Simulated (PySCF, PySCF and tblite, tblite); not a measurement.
**C₆H₈O₂: a path driven as a shift of bonds, and NMR exchange**

How fast is a shift of bonds in C₆H₈O₂ (`C=C(C)/C=C/C(=O)O`), and when do the exchanging lines merge?

Computed with tblite 0.8.0 (tight binding) and PySCF 2.14.0 (DFT, with response routines of our own); each step states its level. Atoms count from 0 throughout.

## Step 1: The molecule as given

16 atoms, charge 0, multiplicity 1; geometry from: force field or distance geometry start.

Bonds of the start (Å): C0–C1 1.34, C0–H8 1.09, C0–H9 1.10, C1–C2 1.50, C1–C3 1.46, C2–H10 1.09, C2–H11 1.09, C2–H12 1.11, C3–C4 1.34, C3–H13 1.10, C4–C5 1.47, C4–H14 1.09, C5–O6 1.21, C5–O7 1.36, O7–H15 0.97.

## Step 2: GFN2-xTB relaxation, start minimum

The job: settings as JSON, then the geometry in Å.

```
{"job": {"xc": "GFN2-xTB", "basis": "xTB", "kind": "relax"}, "charge": 0, "multiplicity": 1}
C     -2.275100    -1.002800    -0.333200
C     -1.300600    -0.143100    -0.022200
C     -1.599900     1.249300     0.445400
C      0.091100    -0.573400    -0.114200
C      1.168400     0.163200     0.189500
C      2.508600    -0.410300     0.037700
O      2.809600    -1.528500    -0.325900
O      3.447400     0.505500     0.381600
H     -2.082800    -2.019000    -0.662000
H     -3.331500    -0.706700    -0.268300
H     -1.167700     1.987500    -0.237800
H     -1.230500     1.423900     1.455300
H     -2.693000     1.445100     0.476000
H      0.253100    -1.608300    -0.444200
H      1.109000     1.199200     0.523300
H      4.286300     0.027300     0.262800
```

Run with:

```bash
> OMP_NUM_THREADS=1 python ens_run.py task.json out
```

The driver reads the study from task.json and runs its stages one after another.

What it wrote:

```text
step      E/eV     max force
  0    -680.72154    0.886
  1    -680.76073    0.499
  2    -680.77532    0.354
  3    -680.78384    0.369
  4    -680.78824    0.189
  5    -680.79110    0.158
  6    -680.79365    0.141
  7    -680.79499    0.105
  8    -680.79539    0.044
  9    -680.79561    0.042
 10    -680.79577    0.037
 11    -680.79587    0.025
 12    -680.79594    0.020
 13    -680.79603    0.022
 14    -680.79612    0.023
 15    -680.79619    0.020
 16    -680.79625    0.018
 17    -680.79631    0.017
 18    -680.79636    0.020
 19    -680.79640    0.017
 20    -680.79642    0.015
 21    -680.79644    0.015
 22    -680.79647    0.015
 23    -680.79649    0.011
 24    -680.79651    0.008
 25    -680.79652    0.008
 26    -680.79653    0.008
 27    -680.79653    0.007
 28    -680.79654    0.008
 29    -680.79655    0.008
 30    -680.79656    0.007
 31    -680.79657    0.009
 32    -680.79659    0.009
 33    -680.79660    0.010
 34    -680.79662    0.009
 35    -680.79663    0.009
 36    -680.79664    0.008
 37    -680.79665    0.007
 38    -680.79666    0.005
 39    -680.79666    0.005
 40    -680.79667    0.005
 41    -680.79667    0.003
 42    -680.79667    0.002
```

Gain 0.075 eV; displacement 0.03 Å root mean square.

## Step 3: Relaxed scan, to the middle

The job: settings as JSON, then the geometry in Å.

```
{"job": {"xc": "GFN2-xTB", "basis": "xTB", "coordinate": [["d", [15, 7], 1], ["d", [15, 6], -1]], "kind": "drive"}, "charge": 0, "multiplicity": 1}
C     -2.292158    -0.999232    -0.332802
C     -1.311501    -0.150692    -0.013854
C     -1.593278     1.248658     0.443091
C      0.068242    -0.580552    -0.107245
C      1.148592     0.158449     0.180099
C      2.494217    -0.402034     0.042012
O      2.766330    -1.519670    -0.324859
O      3.445347     0.490303     0.379135
H     -2.086240    -2.003925    -0.660467
H     -3.329576    -0.716726    -0.275998
H     -1.128109     1.966270    -0.230568
H     -1.187260     1.408547     1.440424
H     -2.663206     1.435683     0.467809
H      0.235998    -1.597057    -0.441861
H      1.102284     1.180082     0.521206
H      4.322719     0.090841     0.277621
```

What it wrote:

```text
point  coordinate     E/eV
  0     -1.201     -680.76706
  1     -1.052     -680.67890
  2     -0.902     -680.53298
  3     -0.751     -680.32831
  4     -0.594     -680.06858
  5     -0.422     -679.76922
  6     -0.225     -679.48253
  7     -0.000     -679.35199
```

The highest point is number 7, 32.6 kcal/mol above the first.

## Step 4: Relaxed scan, from the middle, back

The job: settings as JSON, then the geometry in Å.

```
{"job": {"xc": "GFN2-xTB", "basis": "xTB", "coordinate": [["d", [15, 7], 1], ["d", [15, 6], -1]], "kind": "drive"}, "charge": 0, "multiplicity": 1}
C     -2.225332    -1.038293    -0.343296
C     -1.286309    -0.147946    -0.011700
C     -1.634506     1.237649     0.438033
C      0.112971    -0.509693    -0.083489
C      1.141089     0.297587     0.224303
C      2.506712    -0.160619     0.123421
O      2.882112    -1.319160    -0.250437
O      3.528488     0.546603     0.399708
H     -1.974397    -2.033380    -0.667528
H     -3.273867    -0.798429    -0.297096
H     -1.191710     1.972978    -0.230871
H     -1.249092     1.417678     1.439532
H     -2.710717     1.380180     0.449238
H      0.340468    -1.517193    -0.410458
H      1.022912     1.316334     0.560192
H      3.989203    -0.638594     0.020341
```

What it wrote:

```text
point  coordinate     E/eV
  0     -0.209     -679.46565
  1     -0.395     -679.72325
  2     -0.558     -680.00600
  3     -0.705     -680.25611
  4     -0.847     -680.46454
  5     -0.985     -680.62020
  6     -1.123     -680.72812
  7     -1.261     -680.78431
```

## Step 5: Relaxed scan, from the middle, on

job is that of step 4.

What it wrote:

```text
point  coordinate     E/eV
  0      0.208     -679.46263
  1      0.393     -679.71614
  2      0.556     -679.99929
  3      0.704     -680.24716
  4      0.845     -680.45143
  5      0.984     -680.60431
  6      1.122     -680.70679
  7      1.259     -680.75792
```

## Step 6: Nudged elastic band, leg 1

The job: settings as JSON, then the geometry in Å.

```
{"job": {"xc": "GFN2-xTB", "basis": "xTB", "kind": "neb"}, "charge": 0, "multiplicity": 1}
C     -2.289181    -1.010511    -0.336789
C     -1.312997    -0.157106    -0.016896
C     -1.602519     1.240696     0.440074
C      0.069112    -0.579789    -0.109356
C      1.145738     0.163858     0.180194
C      2.494598    -0.389407     0.043131
O      2.773563    -1.504499    -0.326282
O      3.440284     0.506952     0.385109
H     -2.078388    -2.014174    -0.664672
H     -3.327976    -0.732829    -0.280529
H     -1.141835     1.960840    -0.233983
H     -1.197002     1.403333     1.437169
H     -2.673497     1.421642     0.465242
H      0.241743    -1.595112    -0.445016
H      1.094270     1.184824     0.522681
H      4.320139     0.112685     0.284554
```

What it wrote:

```text
image   E - E0 / eV
  0       0.0000
  1       0.0470
  2       0.4361
  3       1.4445
  4       0.6679
  5       0.0944
  6       0.0302
```

The highest point is number 3, 33.3 kcal/mol above the first.

## Step 7: Saddle search, leg 1

The job: settings as JSON, then the geometry in Å.

```
{"job": {"xc": "GFN2-xTB", "basis": "xTB", "kind": "saddle"}, "charge": 0, "multiplicity": 1}
C     -2.209055    -1.051557    -0.428473
C     -1.281755    -0.148540    -0.098237
C     -1.642898     1.234208     0.351333
C      0.119993    -0.496972    -0.168061
C      1.142742     0.314119     0.145672
C      2.505381    -0.150823     0.040643
O      2.864427    -1.312443    -0.338407
O      3.535890     0.543352     0.316691
H     -1.945773    -2.044842    -0.750555
H     -3.260395    -0.824761    -0.386542
H     -1.198787     1.973198    -0.313192
H     -1.265379     1.412356     1.356779
H     -2.720518     1.369105     0.354244
H      0.355724    -1.500252    -0.500368
H      1.014844     1.329598     0.485861
H      3.985559    -0.645746    -0.067388
```

What it wrote:

```text
step      E/eV     max force
  0    -679.35215   0.0360
  1    -679.35313   0.0024
lowest wavenumbers (cm-1): -1778.3 54.2 118.4 119.0 159.1 189.5
```

Point group Cs; 1 imaginary mode, 1778i cm⁻¹, carried by H15. Steps downhill from it reached both ends.

## Step 8: DFT refinement, start: PBE0-D3(BJ)/def2-SVP

The job: settings as JSON, then the geometry in Å.

```
{"job": {"xc": "PBE0", "basis": "def2-SVP", "kind": "refine"}, "charge": 0, "multiplicity": 1}
C     -2.292158    -0.999232    -0.332802
C     -1.311501    -0.150692    -0.013854
C     -1.593278     1.248658     0.443091
C      0.068242    -0.580552    -0.107245
C      1.148592     0.158449     0.180099
C      2.494217    -0.402034     0.042012
O      2.766330    -1.519670    -0.324859
O      3.445347     0.490303     0.379135
H     -2.086240    -2.003925    -0.660467
H     -3.329576    -0.716726    -0.275998
H     -1.128109     1.966270    -0.230568
H     -1.187260     1.408547     1.440424
H     -2.663206     1.435683     0.467809
H      0.235998    -1.597057    -0.441861
H      1.102284     1.180082     0.521206
H      4.322719     0.090841     0.277621
```

What it wrote:

```text
step      E/eV     max force
  0    -10426.88260   0.7743
  1    -10426.93064   0.1944
  2    -10426.93143   0.0460
  3    -10426.93146   0.0077
```

It took 48 s on 1 thread of Arm Neoverse V2, shared host; peak memory 0.61 GiB.

The energy fell by 0.049 eV, and the atoms moved 0.03 Å (root mean square).

DFT refinement, saddle of leg 1: PBE0-D3(BJ)/def2-SVP:

The job: settings as JSON, then the geometry in Å.

```
{"job": {"xc": "PBE0", "basis": "def2-SVP", "kind": "refine"}, "charge": 0, "multiplicity": 1}
C     -2.206229    -1.048750    -0.431586
C     -1.283220    -0.143183    -0.094677
C     -1.653528     1.237663     0.354074
C      0.118716    -0.495307    -0.161411
C      1.148918     0.309046     0.145521
C      2.511772    -0.157208     0.038965
O      2.875389    -1.318985    -0.336721
O      3.540257     0.541728     0.310258
H     -1.935802    -2.040041    -0.753579
H     -3.259103    -0.826798    -0.395746
H     -1.216786     1.980591    -0.311180
H     -1.278091     1.421218     1.359345
H     -2.732623     1.363275     0.356529
H      0.347170    -1.501675    -0.490111
H      1.031652     1.327095     0.482180
H      3.991509    -0.648670    -0.071862
```

What it wrote:

```text
step      E/eV     max force
  0    -10425.45662   1.1981
  1    -10425.50784   0.9021
  2    -10425.52508   0.1625
  3    -10425.52597   0.1397
  4    -10425.52904   0.0391
  5    -10425.52911   0.0067
```

It took 74 s on 1 thread of Arm Neoverse V2, shared host; peak memory 0.62 GiB.

Gain 0.072 eV; displacement 0.02 Å root mean square.

## Step 9: DFT refinement, end: PBE0-D3(BJ)/def2-SVP

The job: settings as JSON, then the geometry in Å.

```
{"job": {"xc": "PBE0", "basis": "def2-SVP", "kind": "refine"}, "charge": 0, "multiplicity": 1}
C     -2.134792    -1.071909    -0.350793
C     -1.247927    -0.134633    -0.006336
C     -1.673730     1.232826     0.434322
C      0.168730    -0.437407    -0.056117
C      1.160057     0.406755     0.260676
C      2.576982     0.044216     0.192029
O      2.803804    -1.218772    -0.219089
O      3.484807     0.790469     0.472877
H     -1.827033    -2.054134    -0.667360
H     -3.195184    -0.887330    -0.328082
H     -1.258813     1.989183    -0.229687
H     -1.314025     1.433427     1.442046
H     -2.756812     1.318216     0.426805
H      0.427836    -1.436930    -0.379460
H      0.982985     1.418748     0.590897
H      3.759168    -1.381322    -0.238097
```

What it wrote:

```text
step      E/eV     max force
  0    -10426.85924   0.7414
  1    -10426.90248   0.1610
  2    -10426.90322   0.0298
  3    -10426.90323   0.0037
```

It took 47 s on 1 thread of Arm Neoverse V2, shared host; peak memory 0.62 GiB.

Relaxing gained 0.044 eV and moved the atoms by 0.02 Å on average (rms).

## Step 10: Shieldings, start: CAM-B3LYP/pcSseg-1

The job: settings as JSON, then the geometry in Å.

```
{"job": {"kind": "nmr", "xc": "CAM-B3LYP", "basis": "pcSseg-1", "pop": false}, "charge": 0, "multiplicity": 1}
C     -2.286373    -1.011748    -0.339722
C     -1.312745    -0.142164    -0.010969
C     -1.607725     1.254886     0.446683
C      0.076050    -0.574698    -0.103278
C      1.157149     0.172418     0.185348
C      2.507423    -0.401032     0.044757
O      2.764298    -1.524181    -0.316156
O      3.461462     0.485832     0.371321
H     -2.048425    -2.026013    -0.671184
H     -3.342456    -0.734902    -0.287026
H     -1.142006     1.995882    -0.222688
H     -1.201683     1.433562     1.455225
H     -2.688512     1.447095     0.472578
H      0.260564    -1.601718    -0.438182
H      1.087948     1.207266     0.526454
H      4.307433     0.028459     0.250583
```

What it wrote:

```text
coarse grid: 13648 points
cycle   1  E = -383.4062500222  dE =  1.376e+00  |g| = 9.757e-01  |ddm| = 3.670e+00
cycle   2  E = -383.2359043897  dE =  1.703e-01  |g| = 1.426e+00  |ddm| = 2.013e+00
cycle   3  E = -383.5803968829  dE = -3.445e-01  |g| = 1.978e-01  |ddm| = 1.336e+00
cycle   4  E = -383.5866661300  dE = -6.269e-03  |g| = 7.478e-02  |ddm| = 1.673e-01
cycle   5  E = -383.5876016204  dE = -9.355e-04  |g| = 1.417e-02  |ddm| = 5.493e-02
cycle   6  E = -383.5876499232  dE = -4.830e-05  |g| = 3.851e-03  |ddm| = 1.601e-02
cycle   7  E = -383.5876541791  dE = -4.256e-06  |g| = 1.322e-03  |ddm| = 5.325e-03
final grid: 132640 points
cycle   8  E = -383.6738777257  dE = -3.188e-05  |g| = 4.063e-03  |ddm| = 2.402e-02
cycle   9  E = -383.6738771779  dE =  5.478e-07  |g| = 4.641e-03  |ddm| = 7.258e-03
cycle  10  E = -383.6738816160  dE = -4.438e-06  |g| = 9.721e-04  |ddm| = 4.027e-03
cycle  11  E = -383.6738817856  dE = -1.697e-07  |g| = 2.118e-04  |ddm| = 8.002e-04
cycle  12  E = -383.6738817932  dE = -7.594e-09  |g| = 1.121e-04  |ddm| = 2.656e-04
cycle  13  E = -383.6738817958  dE = -2.614e-09  |g| = 1.862e-05  |ddm| = 8.210e-05
cycle  14  E = -383.6738817959  dE = -1.124e-10  |g| = 6.850e-06  |ddm| = 3.482e-05
converged SCF energy = -383.6738817959

GIAO shielding tensors (ppm)
atom      isotropic    diamagn.    paramagn.     s11        s22        s33       span
  0 C       44.915     252.340    -207.425    -63.654     62.018    136.382    200.036
  1 C       30.670     259.892    -229.222    -93.366     23.854    161.524    254.890
  2 C      162.797     245.591     -82.794    152.491    153.769    182.132     29.642
  3 C       19.734     257.298    -237.565   -100.339     18.771    140.769    241.108
  4 C       58.669     256.809    -198.140    -40.984     74.623    142.369    183.354
  5 C        8.707     249.017    -240.310    -91.512     43.750     73.882    165.394
  6 O      -65.909     405.759    -471.668   -282.407   -203.693    288.373    570.780
  7 O      124.771     388.272    -263.501    -18.499    135.117    257.694    276.194
  8 H       25.647      31.365      -5.719     22.775     24.414     29.751      6.976
  9 H       25.608      29.583      -3.975     22.701     24.445     29.677      6.976
 10 H       29.401      29.874      -0.473     25.566     28.219     34.419      8.853
 11 H       29.405      29.646      -0.241     25.568     28.232     34.416      8.847
 12 H       29.441      28.551       0.889     25.303     28.542     34.478      9.174
 13 H       23.649      34.621     -10.972     20.654     21.757     28.534      7.880
 14 H       25.634      34.076      -8.441     22.752     23.296     30.854      8.102
 15 H       25.721      27.188      -1.467     21.241     22.642     33.279     12.038
```

Run time: 23 s. Hardware: 1 thread of Arm Neoverse V2, shared host; peak memory 0.89 GiB.

Key values: HOMO -8.37 eV, LUMO -0.77 eV; dipole 2.10 D.

## Step 11: Shieldings, saddle of leg 1: CAM-B3LYP/pcSseg-1

The job: settings as JSON, then the geometry in Å.

```
{"job": {"kind": "nmr", "xc": "CAM-B3LYP", "basis": "pcSseg-1", "pop": false}, "charge": 0, "multiplicity": 1}
C     -2.202185    -1.059421    -0.437022
C     -1.285517    -0.135422    -0.092353
C     -1.662394     1.243896     0.357373
C      0.124217    -0.495487    -0.160736
C      1.159807     0.311544     0.144120
C      2.528584    -0.167457     0.036054
O      2.879281    -1.333204    -0.338268
O      3.557950     0.526971     0.305837
H     -1.901574    -2.058868    -0.762263
H     -3.272925    -0.842882    -0.404107
H     -1.228959     2.008022    -0.307562
H     -1.282280     1.446417     1.371398
H     -2.752267     1.376367     0.366938
H      0.362522    -1.512913    -0.489643
H      1.034894     1.341840     0.480905
H      3.940847    -0.649403    -0.070670
```

What it wrote:

```text
coarse grid: 13648 points
cycle   1  E = -383.3531326377  dE =  1.472e+00  |g| = 9.759e-01  |ddm| = 3.688e+00
cycle   2  E = -383.2505667964  dE =  1.026e-01  |g| = 1.296e+00  |ddm| = 1.466e+00
cycle   3  E = -383.5311650348  dE = -2.806e-01  |g| = 7.340e-02  |ddm| = 8.500e-01
cycle   4  E = -383.5321493075  dE = -9.843e-04  |g| = 4.011e-02  |ddm| = 9.239e-02
cycle   5  E = -383.5325145690  dE = -3.653e-04  |g| = 1.384e-02  |ddm| = 4.216e-02
cycle   6  E = -383.5325554138  dE = -4.084e-05  |g| = 4.198e-03  |ddm| = 1.365e-02
cycle   7  E = -383.5325585653  dE = -3.152e-06  |g| = 2.225e-03  |ddm| = 3.938e-03
final grid: 132640 points
cycle   8  E = -383.6201279582  dE = -3.140e-05  |g| = 5.401e-03  |ddm| = 2.578e-02
cycle   9  E = -383.6201218177  dE =  6.140e-06  |g| = 8.234e-03  |ddm| = 9.079e-03
cycle  10  E = -383.6201335464  dE = -1.173e-05  |g| = 1.223e-03  |ddm| = 5.514e-03
cycle  11  E = -383.6201338338  dE = -2.874e-07  |g| = 2.384e-04  |ddm| = 9.082e-04
cycle  12  E = -383.6201338428  dE = -8.923e-09  |g| = 1.369e-04  |ddm| = 2.805e-04
cycle  13  E = -383.6201338464  dE = -3.626e-09  |g| = 1.800e-05  |ddm| = 1.007e-04
cycle  14  E = -383.6201338465  dE = -9.732e-11  |g| = 6.722e-06  |ddm| = 3.320e-05
converged SCF energy = -383.6201338465

GIAO shielding tensors (ppm)
atom      isotropic    diamagn.    paramagn.     s11        s22        s33       span
  0 C       42.230     252.383    -210.153    -66.750     56.747    136.693    203.443
  1 C       30.883     260.040    -229.157    -92.338     23.768    161.218    253.556
  2 C      163.155     245.326     -82.171    153.596    153.719    182.150     28.555
  3 C       14.695     257.243    -242.548   -105.534     15.037    134.582    240.116
  4 C       64.726     254.551    -189.825    -34.011     77.065    151.123    185.134
  5 C       -9.636     243.060    -252.696    -65.889    -57.457     94.438    160.326
  6 O      -22.276     396.525    -418.801   -154.533      8.822     78.883    233.416
  7 O      -45.978     398.531    -444.509   -175.227     -6.443     43.734    218.962
  8 H       25.567      31.210      -5.643     22.584     24.491     29.625      7.041
  9 H       25.485      29.420      -3.934     22.546     24.416     29.495      6.949
 10 H       29.355      29.471      -0.116     25.520     28.083     34.461      8.941
 11 H       29.361      29.489      -0.128     25.513     28.118     34.451      8.938
 12 H       29.374      28.334       1.041     25.264     28.421     34.438      9.175
 13 H       23.626      34.421     -10.795     20.369     21.938     28.572      8.203
 14 H       25.503      33.003      -7.500     22.481     23.819     30.209      7.728
 15 H       10.305      24.237     -13.932     -4.520     11.187     24.249     28.770
```

Wall time 28 s (1 thread of Arm Neoverse V2, shared host); peak memory 0.89 GiB.

In short: HOMO -8.69 eV, LUMO -1.15 eV; dipole 3.57 D.

The fields below are evaluated on a grid from the run's orbitals.

Frontier orbitals at CAM-B3LYP/pcSseg-1, with the share of their density that lies nearest to each atom:

| orbital | energy (eV) | lies on |
| --- | --- | --- |
| HOMO | -8.69 | C0, C4 about 26 % each; C1 18 %; C3 8 % |
| LUMO | -1.15 | C3 22 %; C0, C4 about 16 % each; C5 12 % |

ELF in a plane through or near 14 of the atoms.

Ten even steps from '0' (0.00) to '9' (1.00):
```
0000000000000000000000000000
0000000000000000000000000000
0000000000000000000000000000
0000000000000000000000000000
0000000000011000000000000000
0000013310499201331252000000
0000157730799603655899200000
0000388840699703456999500000
0001482665624303756998100000
0001587724733645794210000000
0001585423658256823134100000
0001577675015547485799800000
0000268567039971437899910000
0000025887049960797689700000
0000002554029923999412000000
0000000000001004999400000000
0000000000000001897100000000
0000000000000000000000000000
0000000000000000000000000000
0000000000000000000000000000
```
The map spans 13.2 Å across and 9.9 Å up, centred on the molecule. Atoms in the plane (x, y in Å): C0 (2.1, -1.3), C1 (1.3, -0.3), C2 (1.8, 1.2), C3 (-0.2, -0.5), C4 (-1.1, 0.4), C5 (-2.5, 0.0), O6 (-3.0, -1.2), O7 (-3.5, 0.9), H8 (1.7, -2.3), H9 (3.2, -1.2), H12 (2.9, 1.2), H13 (-0.5, -1.6), H14 (-0.9, 1.5), H15 (-4.0, -0.3).

On the surface of density 0.002 e/bohr³ the electrostatic potential runs from -1.46 V near O7 to 1.14 V near H9.

[end of part 1 of 2]
